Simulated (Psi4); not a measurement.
**MP4/def2-SVP (core potential) run of SnH3Cl (SMILES [Cl][SnH3])**

What is the energy change on altering one bond length of SnH3Cl at MP4/def2-SVP (core potential)? 

The results are computed with Psi4 1.11.

2 further runs of the same task are left out: 1 that didn't finish, 1 set aside as unsound or not needed.

## Step 1: The structure to begin with

SnH3Cl: 5 atoms, total charge 0, spin state singlet. As SMILES, `[Cl][SnH3]`. The shape is that of a PBE0-D4/def2-TZVP optimisation.

Bond lengths: Cl1–Sn2 2.334 Å, Sn2–H3 1.700 Å, Sn2–H4 1.700 Å, Sn2–H5 1.700 Å. Angles: Cl1–Sn2–H3 106.1°, Cl1–Sn2–H4 106.1°, Cl1–Sn2–H5 106.1°, H3–Sn2–H4 112.7°, H3–Sn2–H5 112.7°, H4–Sn2–H5 112.7°.

## Step 2: A single-point energy at MP4/def2-SVP (core potential)

The input, clh3sn.py:

```python
import psi4

psi4.set_memory('1600 MB')
psi4.set_num_threads(1)
psi4.set_output_file('clh3sn.out', False)

m = psi4.geometry("""
0 1
Cl    -3.47596223     0.62814496     1.94622894
Sn     0.31917474    -0.08409281    -0.18424830
H     -0.22771200     0.68578161    -3.25486428
H      0.98775985    -3.20157400     0.20994857
H      2.49103698     1.83284537     1.20451143
units bohr
symmetry c1
no_reorient
no_com
""")

options = {'basis': 'def2-SVP', 'scf_type': 'pk', 'num_frozen_docc': 9}
psi4.set_options(options)

e_tot = psi4.energy('mp4', molecule=m)
print(f'mp4 energy: {e_tot:.10f} Eh')
```

On the command line:

```sh
$ python clh3sn.py
```

clh3sn.out:

```text
[...]
    !!!  WARNING: ECP capability is in beta. Please check occupations closely.  !!!
[...]
  Running in c1 symmetry.
[...]
  Nuclear repulsion =  114.226497034569746
[...]
  Multiplicity = 1
[...]
  Nalpha       = 21
  Nbeta        = 21
[...]
    Number of basis functions: 59
[...]
   @RHF iter   1:  -674.45083677415528   -1.82915e+00   3.01797e-03 DIIS/ADIIS
[...]
   @RHF iter  10:  -674.46578692758169   -2.38742e-12   2.60389e-09 DIIS
[...]
    Orbital Energies [Eh]
    ---------------------
    Doubly Occupied:
       1A   -104.764195     2A    -10.526842     3A     -8.001388
       4A     -7.998880     5A     -7.998880     6A     -5.899151
       7A     -4.091352     8A     -4.086875     9A     -4.086875
      10A     -1.362952    11A     -1.356671    12A     -1.356671
      13A     -1.350310    14A     -1.350310    15A     -1.050389
      16A     -0.685492    17A     -0.488906    18A     -0.488900
      19A     -0.476954    20A     -0.429187    21A     -0.429184
[...]
  @RHF Final Energy:  -674.46578692758169
   => Energetics <=
    Nuclear Repulsion Energy =            114.2264970345697463
    One-Electron Energy =               -1240.8238366681266598
    Two-Electron Energy =                 452.1315527059751957
    Total Energy =                       -674.4657869275816893
[...]
 Multipole Moments:
 ------------------------------------------------------------------------------------
     Multipole            Electronic (a.u.)      Nuclear  (a.u.)        Total (a.u.)
 ------------------------------------------------------------------------------------
 L = 1.  Multiply by 2.5417464519 to convert [e a0] to [Debye]
 Dipole X            :         49.7565994          -48.8184288            0.9381706
 Dipole Y            :         -8.3214628            8.1454755           -0.1759873
 Dipole Z            :        -27.7186501           27.1920251           -0.5266250
 Magnitude           :                                                    1.0901695
[...]
      * MP2 total energy:                   -674.715982318239
[...]
      * MP3 total energy:                   -674.744436013882
[...]
```

On the terminal:

```text
mp4 energy: -674.7540685613 Eh
```

It took 3.3 s on 1 thread of Intel Xeon 6975P-C (Granite Rapids), shared host; peak memory 0.26 GiB.

## Step 3: The distorted shape

The input, input.dat:

```
memory 1600 mb

molecule molecule1 {
  0 1
  Cl
  Sn 1 R2
  H 2 R3 1 A3
  H 2 R4 3 A4 1 D4
  H 2 R5 3 A5 4 D5

  R2 = 2.5671
  R3 = 1.700008
  A3 = 106.05414
  R4 = 1.700058
  A4 = 112.6596
  D4 = 115.59197
  R5 = 1.699993
  A5 = 112.66156
  D5 = 128.81151
  units angstrom
  symmetry c1
  no_reorient
  no_com
}

set {
  basis           def2-SVP
  reference       rhf
  scf_type        pk
  num_frozen_docc 9
}

E, wfn = energy("mp4", return_wfn=True)
```

On the command line:

```sh
$ psi4 -n 1 input.dat output.dat
```

output.dat:

```text
[...]
    !!!  WARNING: ECP capability is in beta. Please check occupations closely.  !!!
[...]
  Running in c1 symmetry.
[...]
  Nuclear repulsion =  106.026435183943690
[...]
  Multiplicity = 1
[...]
  Nalpha       = 21
  Nbeta        = 21
[...]
    Number of basis functions: 59
[...]
   @RHF iter   1:  -674.43192367191853   -1.93079e+00   3.46857e-03 ADIIS/DIIS
[...]
   @RHF iter  10:  -674.45743330127027   -4.43379e-12   8.08415e-09 DIIS
[...]
    Orbital Energies [Eh]
    ---------------------
    Doubly Occupied:
       1A   -104.748993     2A    -10.508489     3A     -7.982903
       4A     -7.980769     5A     -7.980769     6A     -5.911867
       7A     -4.103477     8A     -4.099435     9A     -4.099435
      10A     -1.370834    11A     -1.368441    12A     -1.368441
      13A     -1.362280    14A     -1.362280    15A     -1.017682
      16A     -0.690210    17A     -0.486441    18A     -0.486432
      19A     -0.448170    20A     -0.417179    21A     -0.417178
[...]
  @RHF Final Energy:  -674.45743330127027
   => Energetics <=
    Nuclear Repulsion Energy =            106.0264351839436898
    One-Electron Energy =               -1224.5443206619504508
    Two-Electron Energy =                 444.0604521767365327
    Total Energy =                       -674.4574333012701572
[...]
 Multipole Moments:
 ------------------------------------------------------------------------------------
     Multipole            Electronic (a.u.)      Nuclear  (a.u.)        Total (a.u.)
 ------------------------------------------------------------------------------------
 L = 1.  Multiply by 2.5417464519 to convert [e a0] to [Debye]
 Dipole X            :          0.0002534           -0.0001772            0.0000762
 Dipole Y            :          0.0000332           -0.0000261            0.0000071
 Dipole Z            :         36.9473176          -35.3944144            1.5529032
 Magnitude           :                                                    1.5529032
[...]
      * MP2 total energy:                   -674.706550514523
[...]
      * MP3 total energy:                   -674.735350970786
[...]
```

Wall time 3.6 s (1 thread of Intel Xeon 6975P-C (Granite Rapids), shared host); peak memory 0.26 GiB.

## Step 4: Summary of results

Level: MP4/def2-SVP (core potential), 9 core orbitals frozen.

| quantity | value |
| --- | --- |
| first shape: total energy | -674.75407 Eh |
| first shape: HOMO energy (Hartree–Fock orbitals) | -11.68 eV |
| first shape: LUMO energy (Hartree–Fock orbitals) | 2.42 eV |
| first shape: HOMO–LUMO gap (Hartree–Fock orbitals) | 14.09 eV |
| first shape: correlation energy (9 core orbitals frozen) | -288.3 mEh |
| distorted shape: total energy | -674.74549 Eh |
| distorted shape: HOMO energy (Hartree–Fock orbitals) | -11.35 eV |
| distorted shape: LUMO energy (Hartree–Fock orbitals) | 1.65 eV |
| distorted shape: HOMO–LUMO gap (Hartree–Fock orbitals) | 13.00 eV |
| distorted shape: correlation energy (9 core orbitals frozen) | -288.1 mEh |
| energy change with the Cl1–Sn2 bond stretched from 2.334 to 2.567 Å | 0.234 eV |

With the Cl1–Sn2 bond stretched from 2.334 to 2.567 Å the energy rises by 0.23 eV (22.5 kJ/mol). The first shape isn't relaxed at this level, so the change isn't measured from a minimum.
